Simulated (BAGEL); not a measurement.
# UHF/3-21G (density fitting with qzvpp-jkfit) run of GeF3 (SMILES [F][Ge]([F])[F])

What is the electronic atomisation energy of GeF3 at UHF/3-21G (density fitting with qzvpp-jkfit)? 

The calculation is run with BAGEL 1.2.2.

16 further runs of the same task are left out: 7 that didn't finish, 9 set aside as unsound or not needed.

## 1. The molecule

GeF3: 4 atoms, total charge 0, spin state doublet. SMILES: `[F][Ge]([F])[F]`. The shape is that of a PBE0-D4/def2-TZVP optimisation.

Bond lengths: F1–Ge2 1.721 Å, Ge2–F3 1.721 Å, Ge2–F4 1.721 Å. Angles: F1–Ge2–F3 106.5°, F1–Ge2–F4 106.5°, F3–Ge2–F4 106.5°.

## 2. A single-point energy at UHF/3-21G (density fitting with qzvpp-jkfit)

job.json reads:

```json
{ "bagel" : [

{
  "title" : "molecule",
  "basis" : "3-21g",
  "df_basis" : "qzvpp-jkfit",
  "angstrom" : true,
  "geometry" : [
    { "atom" : "F", "xyz" : [       0.773000,      -0.481700,       1.324200 ] },
    { "atom" : "Ge", "xyz" : [       0.320400,      -0.234700,      -0.317300 ] },
    { "atom" : "F", "xyz" : [      -1.293100,      -0.812000,      -0.471700 ] },
    { "atom" : "F", "xyz" : [       0.255200,       1.468100,      -0.555500 ] }
  ]
},

{
  "title" : "uhf",
  "nopen" : 1
},

{
  "title" : "print",
  "file" : "orbitals.molden",
  "orbitals" : true
}

]}
```

Launch:

```sh
$ BAGEL_NUM_THREADS=1 BAGEL job.json > job.out
```

Log:

```text
* using 1 threads per process

  ===============================================================
  ===============================================================

  *** Geometry ***

  { "atom" : "F", "xyz" : [      1.460758,     -0.910281,      2.502375 ] },
  { "atom" : "Ge", "xyz" : [      0.605468,     -0.443519,     -0.599610 ] },
  { "atom" : "F", "xyz" : [     -2.443605,     -1.534458,     -0.891384 ] },
  { "atom" : "F", "xyz" : [      0.482258,      2.774307,     -1.049743 ] },

  Number of auxiliary basis functions:      497

  Since a DF basis is specified, we compute 2- and 3-index integrals:
    o Being stored without compression. Storage requirement is 0.010 GB

  Number of basis functions:       49
  Number of electrons      :       59

    * METHOD: MOLECULE                             0.18

  *** Open-shell HF ***

  === Nuclear Repulsion ===
   312.3615180258

      * DIIS with orbital gradients will be used.

  === UHF iteration (3-21g) ===
      0      -2361.91292132          0.06704403           0.09
      1      -2362.08704304          0.04120867           0.09
      2      -2362.13787741          0.02335428           0.08
      3      -2362.16077827          0.00100774           0.09
      4      -2362.16118254          0.00017381           0.09
      5      -2362.16119313          0.00002785           0.09
      6      -2362.16119405          0.00000823           0.09
      7      -2362.16119422          0.00000494           0.09
      8      -2362.16119428          0.00000196           0.09
      9      -2362.16119428          0.00000042           0.08
     10      -2362.16119428          0.00000012           0.09
     11      -2362.16119428          0.00000006           0.09
     12      -2362.16119428          0.00000003           0.09
     13      -2362.16119428          0.00000001           0.09
    * SCF iteration converged.

    * S^2 (UHF) is 0.7556

    * Permanent dipole moment:
           (   -0.765464,     0.548461,     0.779649) a.u.

    * METHOD: UHF                                  1.34

    * METHOD: PRINT                                0.01

  ===============================================================
```

Run time: 1.6 s. Hardware: 1 thread of Arm Neoverse V1, shared host.

## 3. The F atom

input.json reads:

```json
{ "bagel" : [

{
  "title" : "molecule",
  "basis" : "3-21g",
  "df_basis" : "qzvpp-jkfit",
  "angstrom" : true,
  "geometry" : [
    { "atom" : "F", "xyz" : [       0.000000,       0.000000,       0.000000 ] }
  ]
},

{ "title" : "uhf", "nopen" : 1 },

{ "title" : "print", "file" : "orbitals.molden", "orbitals" : true }

]}
```

Run the same way, it converges to -98.84494 Eh (log not shown).

## 4. The Ge atom

hf.json reads:

```json
{ "bagel" : [

{
  "title" : "molecule",
  "basis" : "3-21g",
  "df_basis" : "qzvpp-jkfit",
  "angstrom" : "true",
  "geometry" : [
    { "atom" : "Ge", "xyz" : [       0.000000,       0.000000,       0.000000 ] }
  ]
},

{ "title" : "uhf", "nopen" : 2 },

{ "title" : "print", "file" : "orbitals.molden", "orbitals" : "true" }

]}
```

Run the same way, it converges to -2065.29078 Eh (log not shown).

## 5. Results

At UHF/3-21G (density fitting with qzvpp-jkfit):

| quantity | value |
| --- | --- |
| molecule: total energy | -2362.16119 Eh |
| molecule: dipole moment | 3.11 D |
| molecule: ⟨S²⟩ | 0.756 |
| F atom: total energy | -98.84494 Eh |
| F atom: dipole moment | 0.00 D |
| F atom: ⟨S²⟩ | 0.750 |
| Ge atom: total energy | -2065.29078 Eh |
| Ge atom: dipole moment | 0.00 D |
| Ge atom: ⟨S²⟩ | 2.000 |
| electronic atomisation energy | 9.132 eV |

**Reading.** Taking the molecule apart into free atoms costs 9.13 eV (881 kJ/mol), before zero-point energy and without spin-orbit coupling. Hartree–Fock lacks the correlation of the bonding pairs, which as a rule makes this value much too low; in minimal bases other errors can mask that. The basis has no polarisation functions, which makes bonds too weak.
